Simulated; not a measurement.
# BIrPd: what a guessed cell relaxes into

Aim: relax a trial structure of BIrPd and see where it ends.

Program: an electronic-structure code. Level of theory: DFT PBE, scalar-relativistic, plane waves, PAW. These are calculated values, not measurements.

### Step 1. Starting point

It takes space group P4/mmm (No. 123, tetragonal). The conventional cell has a = 3.337 Å, b = 3.337 Å, c = 3.356 Å, α = 90.00°, β = 90.00°, γ = 90.00°. B (site symmetry 4/mmm) has 2 Pd at 1.68 Å as nearest neighbours. Around Pd (site symmetry 4/mmm) lie 2 B at 1.68 Å. Ir (site symmetry 4/mmm) has 4 Pd at 2.36 Å as nearest neighbours.

As a file:

```cif
data_structure
_symmetry_space_group_name_H-M 'P4/mmm'
_symmetry_Int_Tables_number 123
_cell_length_a 3.3369
_cell_length_b 3.3369
_cell_length_c 3.3563
_cell_angle_alpha 90.000
_cell_angle_beta 90.000
_cell_angle_gamma 90.000
_cell_volume 37.37
loop_
_atom_site_label
_atom_site_type_symbol
_atom_site_symmetry_multiplicity
_atom_site_Wyckoff_symbol
_atom_site_fract_x
_atom_site_fract_y
_atom_site_fract_z
_atom_site_occupancy
B1 B 1 b 0.00000 0.00000 0.50000 1
Pd1 Pd 1 a 0.00000 0.00000 0.00000 1
Ir1 Ir 1 c 0.50000 0.50000 0.00000 1
```

The cell is invented: random cell by space group and Wyckoff sites (P4/mmm, No. 123). Its size is a rough estimate.

### Step 2. The guess as it stands, on a coarse mesh

File input.yaml:

```yaml
crystal:
  lattice:
    - [3.33687242, 0.0, 0.0]
    - [0.0, 3.33687242, 0.0]
    - [0.0, 0.0, 3.35632406]
  atoms:
    - { symbol: B, position: [0.0, 0.0, 0.5] }
    - { symbol: Pd, position: [0.0, 0.0, 0.0] }
    - { symbol: Ir, position: [0.5, 0.5, 0.0] }
basis:
  ecutwfc: 420
kpoints:
  mp_grid: { grid: [6, 6, 6] }
hamiltonian:
  xc: pbe
scf:
  occupations: { method: gaussian, width: 0.1 }
  lower_state_search: "off"
output:
  forces: true
  stress: true
  eigenvalues: true
```

Command:

```sh
> dft run input.yaml --threads 1 --pin off --max-ram 2560MiB --backend cpu --events-out ev --progress --plain --runs-dir out
```

The log of the run, cut to the lines that bear on the results:

```text
[...]
SCF converged after 7 iterations
Free energy (F): -19055.191366 eV
[...]
E sigma→0 (E₀):  -19055.184323 eV
Entropy (-TS):   -0.014085 eV (-4.695 meV/atom)
Fermi energy:    19.498085 eV
[...]
--- Forces (eV/Å), atoms counted from 1 ---
  atom   1  B     -0.00000000     0.00000000     0.00000000
  atom   2  Pd    -0.00000000     0.00000000     0.00000000
  atom   3  Ir     0.00000000    -0.00000000    -0.00000000
[...]
--- Stress (GPa, compression-positive) ---
       79.879804      -0.000000      -0.000000
       -0.000000      79.879804      -0.000000
       -0.000000      -0.000000     127.779688
  P = ⅓ Tr σ = 95.8464 GPa (958.464 kbar)
--- Band table (eV; the first three rows and the last of 40) ---
  k-point 0: bands = ["-71.9456", "-67.3085", "-33.8766", "-32.9132", "-32.9132", "-28.9899", "-28.9899", "-28.6369", "8.0984", "10.9572", "11.4442", "11.8372", "13.8190", "13.8190", "16.9576", "19.3705", "19.3705", "19.8137", "19.8137", "20.2934", "20.4314", "22.8296", "27.7365"]
[...]
```

It took 1.2 s on 1 thread of Intel Xeon Platinum 8488C (Sapphire Rapids), shared host; peak memory 0.36 GiB.

Read-out: pressure 95.8 GPa, largest force 0.00 eV/Å, gap on this mesh none (metal). A cheap, loose relaxation comes first.

### Step 3. A loose first relaxation

input.yaml: that of step 2 with these lines changed.

```diff
@@ -22 +22,6 @@
   eigenvalues: true
+relax:
+  adjacent_minimum: "off"
+  f_tol: 0.04
+  max_steps: 70
+  cell: { stress_tol: 0.4 }
```

Command:

```sh
> dft run input.yaml --threads 1 --pin off --max-ram 2560MiB --backend cpu --events-out ev --progress --plain --runs-dir out
```

The log of the run:

```text
Warning: RAYON_NUM_THREADS=1 ignored (pool sized by the plan → 1); use --threads N
Engine: dft, x86_64-unknown-linux-gnu
Pseudopotentials: kind: paw
Pseudopotential: B, paw, valence charge 3, recommended cutoff 420 eV (normal), B.paw
Pseudopotential: Pd, paw, valence charge 18, recommended cutoff 420 eV (normal), Pd.paw
Pseudopotential: Ir, paw, valence charge 17, recommended cutoff 420 eV (normal), Ir.paw
Functional definition: PBE
  parameter kappa = 0.804
  parameter beta = 0.06672455060314922
  exchange = pbe_x(kappa = kappa, mu = beta*pi^2/3)
  correlation = pbe_c(beta = beta)
Crystal: 3 atoms, lattice volume = 37.372 Å³
Basis set: ecut = 420 eV, 739 PW (Γ), exchange–correlation on 48×48×48 points (8 copies of the dense FFT grid, shifted against one another)
Bands: 23, of which v1, the nominal top of the filled ones, is band 19 counted from 1 (18 counted from 0)
Symmetry: 16 space group operations
Space group: P4/mmm (ITA 123), of the structure as read, at distance tolerance 3.3e-5 Å
k-points: 40 of 216
Non-local potential: B, projectors of the file, l = 0: 2, l = 1: 2, l = 2: 1
Non-local potential: Pd, projectors of the file, l = 0: 2, l = 1: 2, l = 2: 2, l = 3: 1
Non-local potential: Ir, projectors of the file, l = 0: 3, l = 1: 2, l = 2: 2, l = 3: 1
PAW form: soft (Blöchl's): semilocal exchange-correlation on the pseudo side does not see the compensation charge
PAW one-centre angular grid: B, 110 points (default); XC on 64 Gauss nodes
PAW one-centre angular grid: Pd, 590 points (default); XC on 64 Gauss nodes
PAW one-centre angular grid: Ir, 590 points (default); XC on 64 Gauss nodes
Initial density: superposition of atomic densities (neutral atoms: chi_scale 0, normalization atom), corrected by the library's trained network
Initial wavefunctions: pseudopotential atomic-orbital guess
Functional: x = pbe(κ = 0.804, μ = 0.2195149727645171), c = pbe(β = 0.06672455060314922)
SCF iter   1: F=—  HF=-19055.195427 eV  |F-HF|=—  |Δ(HF+E_count)|=         —  Δρ=1.27e-2  dr2=2.12e-2  ethr=1.77e-3  ⟨swp⟩=5.2  Hψ=3905  notcnv=0
preconditioner: auto → Kerker (q_TF=auto, 2.736 Å⁻¹)  [metal: Δε(μ)=0.023 eV  Ē_g=7.813 eV  σ=0.100 eV  W_gap=0.13  n_scr=18 (ndim 8)  ℏωp=28.5 eV  f_vac=0.000  D(μ)=2.80/eV (n_scr^D=26)]
SCF iter   2: F=—  HF=-19055.192930 eV  |F-HF|=—  |Δ(HF+E_count)|=   2.50e-3  Δρ=6.82e-3  dr2=7.83e-3  ethr=5.59e-5  ⟨swp⟩=1.1  Hψ=1245  notcnv=0
SCF iter   3: F=—  HF=-19055.191404 eV  |F-HF|=—  |Δ(HF+E_count)|=   1.53e-3  Δρ=6.65e-4  dr2=2.37e-4  ethr=2.06e-5  ⟨swp⟩=2.0  Hψ=1001  notcnv=0
SCF iter   4: F=—  HF=-19055.191362 eV  |F-HF|=—  |Δ(HF+E_count)|=   4.21e-5  Δρ=2.80e-4  dr2=3.90e-5  ethr=6.24e-7  ⟨swp⟩=1.8  Hψ=1046  notcnv=0
SCF iter   5: F=—  HF=-19055.191365 eV  |F-HF|=—  |Δ(HF+E_count)|=   3.47e-6  Δρ=7.28e-5  dr2=1.75e-6  ethr=1.03e-7  ⟨swp⟩=2.3  Hψ=1234  notcnv=0
SCF iter   6: F=—  HF=-19055.191366 eV  |F-HF|=—  |Δ(HF+E_count)|=   3.78e-7  Δρ=2.31e-5  dr2=1.65e-7  ethr=4.61e-9  ⟨swp⟩=2.1  Hψ=1298  notcnv=0
SCF iter   7: F=-19055.191366 eV  HF=-19055.191366 eV  |F-HF|=4.13e-9  |Δ(HF+E_count)|=   9.60e-9  Δρ=5.56e-6  dr2=1.36e-8  ethr=2.63e-10  ⟨swp⟩=4.7  Hψ=3143  notcnv=0
SCF 1 converged in 7 iterations: F = -19055.191366 eV  dr2 = 1.36e-8
relax step   1: F+E_penalty+E_count = -19055.19136582 eV  Δ(F+E_penalty+E_count) = +0.000e0 eV  max|allowed force component| = 4.335e-29 eV/Å  Δτ_max = 0.0000 Å  P = +95.846 GPa  Ω = 37.372 Å³  (7 SCF iters, dr2 threshold 1.00e-7 eV, accepted)
Crystal: 3 atoms, lattice volume = 43.027 Å³
Basis set: ecut = 420 eV, 847 PW (Γ), exchange–correlation on 48×48×48 points (8 copies of the dense FFT grid, shifted against one another)
Initial density: handed on by an earlier stage of this run
Initial wavefunctions: those handed on with the density
iter 1 solved again at ethr=1.33e-3 eV; its pass at ethr=3.10e-3 eV (dr2=5.04e-1 eV) is discarded
SCF iter   1: F=—  HF=-19057.607085 eV  |F-HF|=—  |Δ(HF+E_count)|=         —  Δρ=2.63e-2  dr2=5.10e-1  ethr=1.33e-3  ⟨swp⟩=1.0  Hψ=4707  notcnv=0
preconditioner: auto → Kerker (q_TF=auto, 2.672 Å⁻¹)  [metal: Δε(μ)=0.079 eV  Ē_g=6.934 eV  σ=0.100 eV  W_gap=0.42  n_scr=18 (ndim 8)  ℏωp=26.6 eV  f_vac=0.000  D(μ)=2.89/eV (n_scr^D=26)]
SCF iter   2: F=—  HF=-19057.534432 eV  |F-HF|=—  |Δ(HF+E_count)|=   7.27e-2  Δρ=1.31e-2  dr2=1.17e-1  ethr=1.33e-3  ⟨swp⟩=2.0  Hψ=1099  notcnv=0
SCF iter   3: F=—  HF=-19057.509945 eV  |F-HF|=—  |Δ(HF+E_count)|=   2.45e-2  Δρ=2.61e-3  dr2=3.63e-3  ethr=3.07e-4  ⟨swp⟩=1.8  Hψ=1266  notcnv=0
SCF iter   4: F=—  HF=-19057.509223 eV  |F-HF|=—  |Δ(HF+E_count)|=   7.22e-4  Δρ=5.85e-4  dr2=1.79e-4  ethr=9.54e-6  ⟨swp⟩=2.1  Hψ=1357  notcnv=0
SCF iter   5: F=—  HF=-19057.509158 eV  |F-HF|=—  |Δ(HF+E_count)|=   6.55e-5  Δρ=1.86e-4  dr2=1.95e-5  ethr=4.72e-7  ⟨swp⟩=2.3  Hψ=1342  notcnv=0
SCF iter   6: F=—  HF=-19057.509158 eV  |F-HF|=—  |Δ(HF+E_count)|=   1.53e-7  Δρ=6.05e-5  dr2=1.73e-6  ethr=5.13e-8  ⟨swp⟩=2.2  Hψ=1259  notcnv=0
SCF iter   7: F=-19057.509158 eV  HF=-19057.509158 eV  |F-HF|=4.67e-8  |Δ(HF+E_count)|=   3.77e-7  Δρ=1.44e-5  dr2=6.13e-8  ethr=7.89e-10  ⟨swp⟩=5.5  Hψ=3741  notcnv=0
SCF 2 converged in 7 iterations: F = -19057.509158 eV  dr2 = 6.13e-8
relax step   2: F+E_penalty+E_count = -19057.50915813 eV  Δ(F+E_penalty+E_count) = -2.318e0 eV  max|allowed force component| = 5.588e-31 eV/Å  Δτ_max = 0.0000 Å  P = +42.291 GPa  Ω = 43.027 Å³  energy of the carried Pulay correction = -5.163e-3 eV  (7 SCF iters, dr2 threshold 3.00e-7 eV, accepted)
Crystal: 3 atoms, lattice volume = 46.768 Å³
Basis set: ecut = 420 eV, 921 PW (Γ), exchange–correlation on 48×48×48 points (8 copies of the dense FFT grid, shifted against one another)
iter 1 solved again at ethr=5.33e-4 eV; its pass at ethr=3.10e-3 eV (dr2=2.03e-1 eV) is discarded
SCF iter   1: F=—  HF=-19058.425541 eV  |F-HF|=—  |Δ(HF+E_count)|=         —  Δρ=1.61e-2  dr2=2.07e-1  ethr=5.33e-4  ⟨swp⟩=1.0  Hψ=4638  notcnv=0
preconditioner: auto → Kerker (q_TF=auto, 2.636 Å⁻¹)  [metal: Δε(μ)=0.016 eV  Ē_g=6.295 eV  σ=0.100 eV  W_gap=0.09  n_scr=18 (ndim 8)  ℏωp=25.5 eV  f_vac=0.000  D(μ)=4.12/eV (n_scr^D=56)]
SCF iter   2: F=—  HF=-19058.396553 eV  |F-HF|=—  |Δ(HF+E_count)|=   2.90e-2  Δρ=8.08e-3  dr2=4.73e-2  ethr=5.33e-4  ⟨swp⟩=1.7  Hψ=981  notcnv=0
SCF iter   3: F=—  HF=-19058.386345 eV  |F-HF|=—  |Δ(HF+E_count)|=   1.02e-2  Δρ=1.69e-3  dr2=2.35e-3  ethr=1.24e-4  ⟨swp⟩=1.9  Hψ=1022  notcnv=0
SCF iter   4: F=—  HF=-19058.385938 eV  |F-HF|=—  |Δ(HF+E_count)|=   4.07e-4  Δρ=4.63e-4  dr2=1.29e-4  ethr=6.18e-6  ⟨swp⟩=1.9  Hψ=1237  notcnv=0
SCF iter   5: F=—  HF=-19058.385869 eV  |F-HF|=—  |Δ(HF+E_count)|=   6.96e-5  Δρ=1.24e-4  dr2=1.19e-5  ethr=3.40e-7  ⟨swp⟩=1.9  Hψ=998  notcnv=0
SCF iter   6: F=—  HF=-19058.385870 eV  |F-HF|=—  |Δ(HF+E_count)|=   7.18e-7  Δρ=5.59e-5  dr2=1.38e-6  ethr=3.12e-8  ⟨swp⟩=2.4  Hψ=1268  notcnv=0
SCF iter   7: F=-19058.385870 eV  HF=-19058.385870 eV  |F-HF|=3.67e-10  |Δ(HF+E_count)|=   3.27e-7  Δρ=1.43e-5  dr2=9.19e-8  ethr=7.89e-10  ⟨swp⟩=5.0  Hψ=3668  notcnv=0
SCF 3 converged in 7 iterations: F = -19058.385870 eV  dr2 = 9.19e-8
relax step   3: F+E_penalty+E_count = -19058.38586993 eV  Δ(F+E_penalty+E_count) = -8.767e-1 eV  max|allowed force component| = 5.121e-29 eV/Å  Δτ_max = 0.0000 Å  P = +20.270 GPa  Ω = 46.768 Å³  energy of the carried Pulay correction = -8.107e-3 eV  (7 SCF iters, dr2 threshold 3.00e-7 eV, accepted)
[... from here on, the SCF cycles and remarks between the steps are left out ...]
relax step   4: F+E_penalty+E_count = -19058.75018544 eV  Δ(F+E_penalty+E_count) = -3.643e-1 eV  max|allowed force component| = 1.407e-29 eV/Å  Δτ_max = 0.0000 Å  P = +3.726 GPa  Ω = 50.707 Å³  energy of the carried Pulay correction = -1.093e-2 eV  (7 SCF iters, dr2 threshold 3.00e-7 eV, accepted)
relax step   5: F+E_penalty+E_count = -19058.77178990 eV  Δ(F+E_penalty+E_count) = -2.160e-2 eV  max|allowed force component| = 8.086e-30 eV/Å  Δτ_max = 0.0000 Å  P = +2.150 GPa  Ω = 51.024 Å³  energy of the carried Pulay correction = -1.107e-2 eV  (6 SCF iters, dr2 threshold 3.00e-7 eV, accepted)
relax step   6: F+E_penalty+E_count = -19058.77573973 eV  Δ(F+E_penalty+E_count) = -3.950e-3 eV  max|allowed force component| = 1.742e-29 eV/Å  Δτ_max = 0.0000 Å  P = -0.396 GPa  Ω = 51.814 Å³  energy of the carried Pulay correction = -1.163e-2 eV  (6 SCF iters, dr2 threshold 3.00e-7 eV, accepted)
relax step   7: F+E_penalty+E_count = -19058.77598532 eV  Δ(F+E_penalty+E_count) = -2.456e-4 eV  max|allowed force component| = 4.207e-30 eV/Å  Δτ_max = 0.0000 Å  P = +0.002 GPa  Ω = 51.688 Å³  energy of the carried Pulay correction = -1.154e-2 eV  (6 SCF iters, dr2 threshold 3.00e-7 eV, accepted)
relax step   8: F+E_penalty+E_count = -19058.85930366 eV  Δ(F+E_penalty+E_count) = -8.332e-2 eV  max|allowed force component| = 8.267e-30 eV/Å  Δτ_max = 0.0000 Å  P = +2.787 GPa  Ω = 51.688 Å³  stress off target by 5.04e0 GPa  SCF on the basis re-selected at this cell (its energy is not comparable with the rows above)  (7 SCF iters)
relax step   9: F+E_penalty+E_count = -19058.87068723 eV  Δ(F+E_penalty+E_count) = -1.138e-2 eV  max|allowed force component| = 8.686e-30 eV/Å  Δτ_max = 0.0000 Å  P = +0.647 GPa  Ω = 52.493 Å³  energy of the carried Pulay correction = -4.785e-4 eV  (6 SCF iters, dr2 threshold 3.00e-7 eV, accepted)
relax step  10: F+E_penalty+E_count = -19058.87144582 eV  Δ(F+E_penalty+E_count) = -7.586e-4 eV  max|allowed force component| = 4.224e-30 eV/Å  Δτ_max = 0.0000 Å  P = +0.028 GPa  Ω = 52.738 Å³  energy of the carried Pulay correction = -6.406e-4 eV  (6 SCF iters, dr2 threshold 3.00e-7 eV, accepted)
iter 1 solved again at ethr=2.61e-7 eV; its pass at ethr=3.10e-3 eV (dr2=9.93e-5 eV) is discarded
SCF iter   1: F=—  HF=-19058.871911 eV  |F-HF|=—  |Δ(HF+E_count)|=         —  Δρ=1.64e-4  dr2=5.07e-7  ethr=2.61e-7  ⟨swp⟩=3.0  Hψ=5882  notcnv=0
preconditioner: auto → Kerker (q_TF=auto, 2.583 Å⁻¹)  [metal: Δε(μ)=0.012 eV  Ē_g=5.451 eV  σ=0.100 eV  W_gap=0.06  n_scr=18 (ndim 8)  ℏωp=24.0 eV  f_vac=0.000  D(μ)=5.65/eV (n_scr^D=80)]
SCF iter   2: F=—  HF=-19058.871991 eV  |F-HF|=—  |Δ(HF+E_count)|=   8.06e-5  Δρ=8.34e-5  dr2=1.40e-7  ethr=1.33e-9  ⟨swp⟩=2.6  Hψ=1505  notcnv=0
SCF iter   3: F=—  HF=-19058.872022 eV  |F-HF|=—  |Δ(HF+E_count)|=   3.03e-5  Δρ=6.11e-6  dr2=3.98e-9  ethr=3.67e-10  ⟨swp⟩=2.5  Hψ=1478  notcnv=0
iter 4 did not close the SCF: its close was put off for the readings that it lacked (scf_convergence_deferred on its scf_iter line)
SCF iter   4: F=-19058.872022 eV  HF=-19058.872022 eV  |F-HF|=3.64e-11  |Δ(HF+E_count)|=   9.83e-8  Δρ=9.09e-7  dr2=6.21e-10  ethr=1.05e-11  ⟨swp⟩=2.0  Hψ=1648  notcnv=0
iter 5 did not close the SCF: its close was put off for the readings that it lacked (scf_convergence_deferred on its scf_iter line)
SCF iter   5: F=-19058.872022 eV  HF=-19058.872022 eV  |F-HF|=4.73e-11  |Δ(HF+E_count)|=  1.20e-10  Δρ=4.33e-7  dr2=1.80e-10  ethr=1.63e-12  ⟨swp⟩=1.4  Hψ=943  notcnv=0
SCF iter   6: F=-19058.872022 eV  HF=-19058.872022 eV  |F-HF|=1.46e-11  |Δ(HF+E_count)|=  9.46e-11  Δρ=9.72e-8  dr2=9.07e-12  ethr=1.00e-12  ⟨swp⟩=2.0  Hψ=2457  notcnv=0
SCF 11 converged in 6 iterations: F = -19058.872022 eV  dr2 = 9.07e-12
relax step  11: F+E_penalty+E_count = -19058.87202164 eV  Δ(F+E_penalty+E_count) = -5.758e-4 eV  max|allowed force component| = 2.560e-29 eV/Å  Δτ_max = 0.0000 Å  P = +0.009 GPa  Ω = 52.738 Å³  stress off target by 3.91e-2 GPa  SCF on the basis re-selected at this cell (its energy is not comparable with the rows above)  (6 SCF iters)
basis re-selected at this cell: Δ(F+E_penalty+E_count) = -5.758e-4 eV, ΔP = -0.018 GPa vs the last step (what re-selecting the basis moved, of the pressure what is left beyond the Pulay correction that the steps carried, after the strain that the cell walked since its last selection, with what the two solves' SCF thresholds leave and, on support functions, any second-order correction that the steps lacked; it is no measure of the basis error at this ecutwfc). This SCF's stress stands 3.91e-2 GPa from its target on what of the cell is left free (relax.cell.stress_tol is 4.00e-1 GPa) and its largest allowed force component is 2.56e-29 eV/Å (relax.f_tol is 4.00e-2 eV/Å): within both
SCF converged after 6 iterations
Free energy (F): -19058.872022 eV
Harris-Foulkes:  -19058.872022 eV  (|F-HF|=1.46e-11)
Internal energy: -19058.843769 eV  (E = F + TS)
E sigma→0 (E₀):  -19058.857895 eV
Entropy (-TS):   -0.028253 eV (-9.418 meV/atom)
Fermi energy:    12.100935 eV
--- Per-component energies (eV) ---
  E_band       = -555.929236
  E_kinetic    = 1173.212605
  E_local      = -4761.921414  (includes V_loc(G=0)·N_el)
  E_nonlocal   = 304.094733
  E_hartree    = 1917.282290
  E_xc         = -463.238565
  E_vxc        = -542.347859  (∫ρ·V_xc dr)
  E_paw        = -13051.588362  (= ΣΔE_a)
  E_vpaw       = -563.531988  (= ΣTr[D̂ρ^β])
  E_aug_tail   = 0.000272  (compensation charges beyond the density's cutoff)
  E_ewald      = -4176.685327
  E_smearing   = -0.028253  (= −TS)
  E_closure    = -0.000000  (closes the sum)
  Σ components = -19058.872022   (vs F -19058.872022, Δ=0.00e0)
--- Forces (eV/Å), atoms counted from 1 ---
  atom   1  B      0.00000000    -0.00000000     0.00000000
  atom   2  Pd     0.00000000     0.00000000     0.00000000
  atom   3  Ir    -0.00000000    -0.00000000     0.00000000
  max |Σ_I F_I| component: 3.68e-29 eV/Å
--- Stress (GPa, compression-positive) ---
       -0.005306       0.000000      -0.000000
        0.000000      -0.005306       0.000000
       -0.000000       0.000000       0.039101
  P = ⅓ Tr σ = 0.0095 GPa (0.095 kbar)
--- Band table (eV; the first three rows and the last of 40) ---
  k-point 0: bands = ["-78.9335", "-73.2383", "-39.2027", "-38.8530", "-38.8530", "-35.9486", "-35.9486", "-35.5655", "3.4230", "6.1224", "6.7892", "6.8820", "8.4556", "8.4556", "10.9041", "11.9977", "12.0772", "12.0772", "12.6071", "13.5232", "13.5232", "14.2636", "16.4727"]
  k-point 1: bands = ["-78.9335", "-73.2383", "-39.2022", "-38.8530", "-38.8530", "-35.9485", "-35.9485", "-35.5664", "3.7263", "6.1240", "6.8072", "6.8870", "8.2368", "8.2368", "10.1509", "11.5766", "12.0332", "12.0332", "12.6107", "14.1186", "14.1186", "14.2646", "17.7710"]
  k-point 2: bands = ["-78.9335", "-73.2384", "-39.2012", "-38.8528", "-38.8528", "-35.9484", "-35.9484", "-35.5681", "4.6261", "6.1265", "6.8436", "6.8972", "7.8742", "7.8742", "8.0383", "11.9540", "11.9540", "11.9746", "12.6183", "14.2666", "15.4707", "15.4707", "18.1455"]
  k-point 39: bands = ["-78.9328", "-73.2383", "-39.1989", "-38.8682", "-38.8682", "-35.9495", "-35.9495", "-35.5678", "6.2859", "6.8256", "6.8256", "7.1665", "7.6725", "8.1205", "9.5536", "11.7487", "11.9368", "11.9368", "12.3491", "14.1828", "14.1828", "15.2669", "15.2669"]
--- Relaxed structure (9 steps of the walk, 9 accepted, 2 SCFs on fresh bases) ---
  F+E_penalty+E_count = -19058.87202164 eV   max|allowed force component| = 2.560e-29 eV/Å   (the final SCF, on the basis selected at the relaxed cell)
  cell:  # Å, volume = 52.7381 Å³
    - [3.644600382861542, 1.8741470920452628e-33, 2.528911841130255e-32]
    - [-4.3249548277967605e-34, 3.644600382861542, 9.274625352941942e-33]
    - [2.582321214833575e-32, 9.328689953200257e-33, 3.970311783319958]
  atoms:
    - { symbol: B, position: [3.624860134940141e-33, -2.973194977871182e-36, 0.5000000000000001] }
    - { symbol: Pd, position: [-2.726803773679928e-33, -5.6786614980189366e-36, -5.907257770535199e-37] }
    - { symbol: Ir, position: [0.5, 0.5, 1.1744469006245609e-36] }
```

Wall time 20 s (1 thread of Intel Xeon Platinum 8488C (Sapphire Rapids), shared host); peak memory 0.41 GiB.

Relaxation path:

```
step  E - E(step 1) (eV/cell)  largest force component (eV/Å)  pressure (GPa)  volume (Å³)
   1                   0.0000                          0.0000           95.85        37.37
   2                  -2.3178                          0.0000           42.29        43.03
   3                  -3.1945                          0.0000           20.27        46.77
   4                  -3.5588                          0.0000            3.73        50.71
   5                  -3.5804                          0.0000            2.15        51.02
   6                  -3.5844                          0.0000           -0.40        51.81
   7                  -3.5846                          0.0000            0.00        51.69
   8                  -3.6679                          0.0000            2.79        51.69
   9                  -3.6793                          0.0000            0.65        52.49
  10                  -3.6801                          0.0000            0.03        52.74
  11                  -3.6807                          0.0000            0.01        52.74
```

Step 1 is the start. Steps 8, 11 each repeat the geometry before them on a plane-wave basis chosen anew, so the energy can jump there without any move.

|  | before | after | change |
| --- | --- | --- | --- |
| a (Å) | 3.337 | 3.645 | +9.2 % |
| b (Å) | 3.337 | 3.645 | +9.2 % |
| c (Å) | 3.356 | 3.970 | +18.3 % |
| volume (Å³/atom) | 12.46 | 17.58 | +41.1 % |
| shortest distance (Å) | 1.678 | 1.985 | +18.3 % |
| space group (0.01 Å) | P4/mmm | P4/mmm | same |

The run keeps the 16 symmetry operations of the start, so it could not have lowered the symmetry.

(Part 1 of 2 ends here.)
